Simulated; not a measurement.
# RPA@PBE/3-21G run of SiH3 (silyl radical)

Aim: the electronic atomisation energy of SiH3 (silyl radical) at RPA@PBE/3-21G, from 3 runs. 

The results are computed with an electronic-structure code.

61 further runs of the same task are left out: 61 set aside as unsound or not needed.

## (1) The system as given

The species is SiH3 (4 atoms), meant as a doublet with charge 0. As SMILES, `[SiH3]`. The coordinates come from a GFN2-xTB relaxation.

Bond lengths: Si1–H2 1.449 Å, Si1–H3 1.449 Å, Si1–H4 1.448 Å. Angles: H2–Si1–H3 115.4°, H2–Si1–H4 115.4°, H3–Si1–H4 115.3°.

## (2) A single-point energy at RPA@PBE/3-21G

Input file job.yaml:

```yaml
basis:
  gaussian: {orbitals: 3-21G.json}
crystal:
  periodic: [false, false, false]
  atoms:
    - {symbol: Si, position_ang: [0.206560, -0.018900, -0.115090]}
    - {symbol: H, position_ang: [0.587110, 0.661780, 1.105640]}
    - {symbol: H, position_ang: [-0.194960, -1.401590, 0.043390]}
    - {symbol: H, position_ang: [-0.598710, 0.758710, -1.033940]}
magnetization: {spin_polarized: true, initial_magnetization: 1}
hamiltonian: {xc: {name: PBE}}
correlation: {method: rpa, frozen_orbitals: {H: 0, Si: 5}}
accuracy: high
```

The basis set 3-21G is read from a file made from the Basis Set Exchange's data (not shown).

The run is started by

```
$ dft run job.yaml --threads 1 --pin off --max-ram 2610MiB --events-out events.jsonl --progress --plain --runs-dir runs
```

The log of the run:

```text
Warning: RAYON_NUM_THREADS=1 ignored (pool sized by the plan → 1); use --threads N
Functional definition: PBE
  name "PBE"
  parameter kappa = 0.804
  parameter beta = 0.06672455060314922
  exchange = pbe_x(kappa = kappa, mu = beta*pi^2/3)
  correlation = pbe_c(beta = beta)
377 factors; integrals over basis functions are off by at most 2.9e-9 eV
mean field evaluation 1: about -7877.8270 eV, gradient 5.1e0 eV
mean field evaluation 2: about -7877.8147 eV, gradient 5.2e0 eV
mean field evaluation 4: about -7878.0606 eV, gradient 3.1e-1 eV
mean field evaluation 8: about -7878.0612 eV, gradient 1.8e-3 eV
mean field evaluation 16: about -7878.0612 eV, gradient 2.0e-8 eV
mean field -7878.06121918 eV, -289.5134098630 hartree, gradient 2.0e-8 eV, S^2 0.752177; 0 other end points of the search recorded, 0 dependent functions left out
5 core orbitals not correlated: weight in the atoms' cores, before any rotation towards them, 1.000 or more for the frozen orbitals, at most 0.000 for the correlated occupied ones
reference -7865.98113654 eV, -289.0694750144 hartree; 4, 3 occupied and 10, 11 virtual orbitals, 377 factors
Total energy: -7869.18293870 eV, -289.1871390735 hartree
```

Run time: 1 s. Hardware: 1 thread of Arm Neoverse V2, shared host; peak memory 0.11 GiB.

## (3) The H atom

Input file job.yaml:

```yaml
crystal:
  periodic: [false, false, false]
  atoms:
    - {symbol: H, position_ang: [0.000000, 0.000000, 0.000000]}
basis:
  gaussian:
    orbitals: 3-21G.json
total_charge: 0
magnetization:
  spin_polarized: true
  initial_magnetization: 1
hamiltonian:
  xc: {name: PBE}
correlation:
  method: rpa
  frozen_orbitals: {H: 0}
accuracy: high
```

The basis set 3-21G is read from a file made from the Basis Set Exchange's data (not shown).

The run is started by

```
$ dft run job.yaml --threads 1 --pin off --max-ram 2610MiB --events-out events.jsonl --progress --plain --runs-dir runs
```

The log of the run:

```text
Warning: RAYON_NUM_THREADS=1 ignored (pool sized by the plan → 1); use --threads N
[... 6 set-up lines as earlier in the session ...]
3 factors; integrals over basis functions are off by at most 1.3e-8 eV
mean field evaluation 1: about -13.4538 eV, gradient 7.4e-2 eV
mean field evaluation 2: about -13.4529 eV, gradient 9.5e-2 eV
mean field evaluation 4: about -13.4529 eV, gradient 2.4e-7 eV
mean field evaluation 8: about -13.4529 eV, gradient 3.0e-11 eV
mean field -13.45293317 eV, -0.4943861754 hartree, gradient 5.6e-9 eV, S^2 0.750000; 0 other end points of the search recorded, 0 dependent functions left out
reference -13.50199717 eV, -0.4961892439 hartree; 1, 0 occupied and 1, 2 virtual orbitals, 3 factors
Total energy: -13.64305821 eV, -0.5013731414 hartree
```

It took 0.1 s on 1 thread of Arm Neoverse V2, shared host.

## (4) The Si atom

Input file in.yaml:

```yaml
crystal:
  periodic: [false, false, false]
  atoms:
    - {symbol: Si, position_ang: [0.000000, 0.000000, 0.000000]}
basis:
  gaussian: {orbitals: 3-21G.json}
magnetization: {spin_polarized: true, initial_magnetization: 2}
hamiltonian: {xc: pbe}
correlation: {method: rpa, frozen_orbitals: {Si: 5}}
accuracy: high
```

The basis set 3-21G is read from a file made from the Basis Set Exchange's data (not shown).

Run the same way, it converges to -287.40202 Eh (log not shown).

## (5) Results

At RPA@PBE/3-21G, 5 core orbitals frozen:

| quantity | value |
| --- | --- |
| molecule: total energy | -289.18714 Eh |
| molecule: RPA correlation energy (valence) | -117.7 mEh |
| molecule: ⟨S²⟩ of the reference determinant | 0.752 |
| H atom: total energy | -0.50137 Eh |
| H atom: RPA correlation energy | -5.2 mEh |
| H atom: ⟨S²⟩ of the reference determinant | 0.750 |
| Si atom: total energy | -287.40202 Eh |
| Si atom: RPA correlation energy (valence) | -61.0 mEh |
| Si atom: ⟨S²⟩ of the reference determinant | 2.000 |
| electronic atomisation energy | 7.646 eV |

In words: Taking the molecule apart into free atoms costs 7.65 eV (176 kcal/mol), before zero-point energy and without spin-orbit coupling. The basis has no polarisation functions, which makes bonds too weak.
